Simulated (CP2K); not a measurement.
**PM3 run of BPH4Br− (SMILES P[BH2-]Br)**

What is the vertical ionisation energy of BPH4Br− at PM3? 

The calculation is run with CP2K 2026.2.

3 further runs of the same task are left out: 1 that didn't finish, 2 set aside as unsound or not needed.

## (1) Starting point

BPH4Br−: 7 atoms, total charge -1, spin state singlet. As SMILES, `P[BH2-]Br`. The shape is that of a GFN2-xTB optimisation. This is one conformer, not always the lowest.

Bond lengths: P1–B2 1.976 Å, B2–Br3 2.007 Å, P1–H4 1.386 Å, P1–H5 1.387 Å, B2–H6 1.202 Å, B2–H7 1.205 Å. Angles: P1–B2–Br3 106.6°, P1–B2–H6 110.9°, P1–B2–H7 108.4°, Br3–B2–H6 108.8°, Br3–B2–H7 108.4°, B2–P1–H4 98.5°, B2–P1–H5 98.0°, H6–B2–H7 113.4°, H4–P1–H5 91.2°.

## (2) A single-point energy at PM3

molecule.xyz

```xyz
7

P     -1.273600     0.156240    -0.126780
B      0.632640     0.055200     0.382060
Br     0.864400    -1.657510     1.401700
H     -1.257820    -0.763570    -1.163320
H     -1.179310     1.211000    -1.021850
H      1.335650     0.023910    -0.592680
H      0.878040     0.974730     1.120870
```

job.inp

```
&GLOBAL
  PROJECT job
  RUN_TYPE ENERGY
  PRINT_LEVEL MEDIUM
&END GLOBAL

&FORCE_EVAL
  METHOD QS
  &DFT
    CHARGE -1
    ! Quickstep
    &QS
      METHOD PM3
      EPS_DEFAULT 1.0E-10
      &SE
        &COULOMB
          CUTOFF [angstrom] 50
          RC_RANGE [angstrom] 0
        &END COULOMB
        &EXCHANGE
          CUTOFF [angstrom] 50
          RC_RANGE [angstrom] 0
        &END EXCHANGE
      &END SE
    &END QS
    ! isolated system
    &POISSON
      PERIODIC NONE
      POISSON_SOLVER ANALYTIC
    &END POISSON
    ! SCF settings
    &SCF
      SCF_GUESS ATOMIC
      EPS_SCF 1.0E-06
      MAX_SCF 100
      ADDED_MOS 2
      &DIAGONALIZATION
        ALGORITHM STANDARD
      &END DIAGONALIZATION
      &MIXING
        METHOD DIRECT_P_MIXING
        ALPHA 0.4
      &END MIXING
    &END SCF
    &PRINT
      &MOMENTS
        PERIODIC F
        REFERENCE COM
        MAX_MOMENT 1
      &END MOMENTS
      &MO ON
        ENERGIES T
        OCCUPATION_NUMBERS T
        NDIGITS 6
        &EACH
          QS_SCF 0
        &END EACH
        ADD_LAST NUMERIC
      &END MO
      &HIRSHFELD OFF
      &END HIRSHFELD
    &END PRINT
  &END DFT
  ! structure
  &SUBSYS
    &CELL
      ABC 18.6 18.9 18.6
      PERIODIC NONE
    &END CELL
    &TOPOLOGY
      COORD_FILE_NAME molecule.xyz
      COORD_FILE_FORMAT XYZ
      &CENTER_COORDINATES
      &END CENTER_COORDINATES
    &END TOPOLOGY
  &END SUBSYS
&END FORCE_EVAL
```

Command:

```console
OMP_NUM_THREADS=1 cp2k.psmp -i job.inp > job.out 2>&1
```

What it wrote:

```text
CP2K| version string:                                       CP2K version 2026.2
[...]
 GLOBAL| Method name                                                        CP2K
[...]
 GLOBAL| Run type                                                         ENERGY
[...]
                             - Atoms:                                          7
[...]
                             - Spherical basis functions:                     16
[...]
 Number of electrons:                                                         20
[...]
     1 P_Mix/Diag. 0.40E+00    0.0     0.74060427       -19.1860236606 -1.92E+01
[...]
    22 DIIS/Diag.  0.34E-06    0.0     0.00000031       -21.9380353103 -3.89E-12
  *** SCF run converged in    22 steps ***
  Core-core repulsion energy [eV]:                            720.52438252521597
  Core Hamiltonian energy [eV]:                              -984.83741025071743
  Two-electron integral energy [eV]:                         -665.30254432260153
  Electronic energy [eV]:                                   -1317.48868241201831
  Total energy [eV]:                                         -596.96429988680234
  Atomic reference energy [eV]:                               594.26070315257004
  Heat of formation [kcal/mol]:                               -62.34642674762674
[...]
 SE_DIPOLE| Moment [Debye]         -1.11077758       1.23712977       0.19928415
 SE_DIPOLE| Derivative [a.u.]       0.00000000       0.00000000       0.00000000
 ENERGY| Total FORCE_EVAL ( QS ) energy [hartree]            -21.938035310283205
[...]
```

Run time: 0.9 s. Hardware: 1 thread of AMD EPYC 9R45 (Zen 5), shared host; peak memory 0.19 GiB.

## (3) Doublet neutral BPH4Br at the same level

molecule.xyz is that of step 2.

gas.inp

```
&FORCE_EVAL
    METHOD Quickstep
    &DFT
        MULTIPLICITY 2
        SPIN_POLARIZED T
        # Quickstep
        &QS
            METHOD PM3
            EPS_DEFAULT 1.0E-10
            &SE
                &COULOMB
                    CUTOFF [angstrom] 50
                    RC_RANGE [angstrom] 0
                &END COULOMB
                &EXCHANGE
                    CUTOFF [angstrom] 50
                    RC_RANGE [angstrom] 0
                &END EXCHANGE
            &END SE
        &END QS
        # isolated system
        &POISSON
            PERIODIC NONE
            POISSON_SOLVER ANALYTIC
        &END POISSON
        # SCF settings
        &SCF
            SCF_GUESS ATOMIC
            EPS_SCF 1.0E-06
            MAX_SCF 30
            &OT
                MINIMIZER DIIS
                PRECONDITIONER FULL_ALL
            &END OT
            &OUTER_SCF
                EPS_SCF 1.0E-06
                MAX_SCF 5
            &END OUTER_SCF
        &END SCF
        # extra output
        &PRINT
            &MOMENTS
                PERIODIC F
                REFERENCE COM
                MAX_MOMENT 1
            &END MOMENTS
            &MO_CUBES
                NLUMO 3
                NHOMO -1
                WRITE_CUBE F
            &END MO_CUBES
            &HIRSHFELD OFF
            &END HIRSHFELD
        &END PRINT
    &END DFT
    &SUBSYS
        &CELL
            ABC 18.6 18.9 18.6
            PERIODIC NONE
        &END CELL
        &TOPOLOGY
            COORD_FILE_NAME molecule.xyz
            COORD_FILE_FORMAT XYZ
            &CENTER_COORDINATES
            &END CENTER_COORDINATES
        &END TOPOLOGY
    &END SUBSYS
&END FORCE_EVAL
&GLOBAL
    PROJECT_NAME gas
    RUN_TYPE ENERGY
    PRINT_LEVEL MEDIUM
&END GLOBAL
```

Command:

```console
OMP_NUM_THREADS=1 cp2k.psmp gas.inp > gas.out
```

What it wrote:

```text
CP2K| version string:                                       CP2K version 2026.2
[...]
 GLOBAL| Method name                                                        CP2K
[...]
 GLOBAL| Run type                                                         ENERGY
[...]
                             - Atoms:                                          7
[...]
                             - Spherical basis functions:                     16
[...]
 Number of electrons:                                                         10
[...]
     1 OT DIIS     0.15E+00    0.0     0.16221218       -19.9270853458 -1.99E+01
[...]
    12 OT DIIS     0.15E+00    0.0     0.00000065       -21.7954336597 -6.57E-10
  *** SCF run converged in    12 steps ***
  Core-core repulsion energy [eV]:                            720.52438252521597
  Core Hamiltonian energy [eV]:                              -948.31528116368611
  Two-electron integral energy [eV]:                         -730.58602598969503
  Electronic energy [eV]:                                   -1313.60829415853368
  Total energy [eV]:                                         -593.08391163331760
  Atomic reference energy [eV]:                               594.26070315257004
  Heat of formation [kcal/mol]:                                27.13745926798855
[...]
 SE_DIPOLE| Moment [Debye]          4.10229834      -3.13946482       3.09354795
 SE_DIPOLE| Derivative [a.u.]       0.00000000       0.00000000       0.00000000
 *** WARNING in qs_scf_post_se.F:140 :: Printing of MO cube files not ***
 *** implemented for Semi-Empirical method.                           ***
 ENERGY| Total FORCE_EVAL ( QS ) energy [hartree]            -21.795433659667417
[...]
```

Wall time 1.4 s (1 thread of AMD EPYC 9R45 (Zen 5), shared host); peak memory 0.19 GiB.

## (4) Summary of results

At PM3:

```
                                           quantity           value
                      singlet BPH4Br−: total energy    -21.93804 Eh
                       singlet BPH4Br−: HOMO energy        -4.07 eV
                       singlet BPH4Br−: LUMO energy         5.58 eV
                     singlet BPH4Br−: HOMO–LUMO gap         9.65 eV
                 singlet BPH4Br−: heat of formation  -62.3 kcal/mol
               doublet neutral BPH4Br: total energy    -21.79543 Eh
              doublet neutral BPH4Br: dipole moment          6.02 D
          doublet neutral BPH4Br: heat of formation   27.1 kcal/mol
vertical detachment energy (to the doublet neutral)        3.880 eV
```

The vertical ionisation energy comes to 3.88 eV (374 kJ/mol).
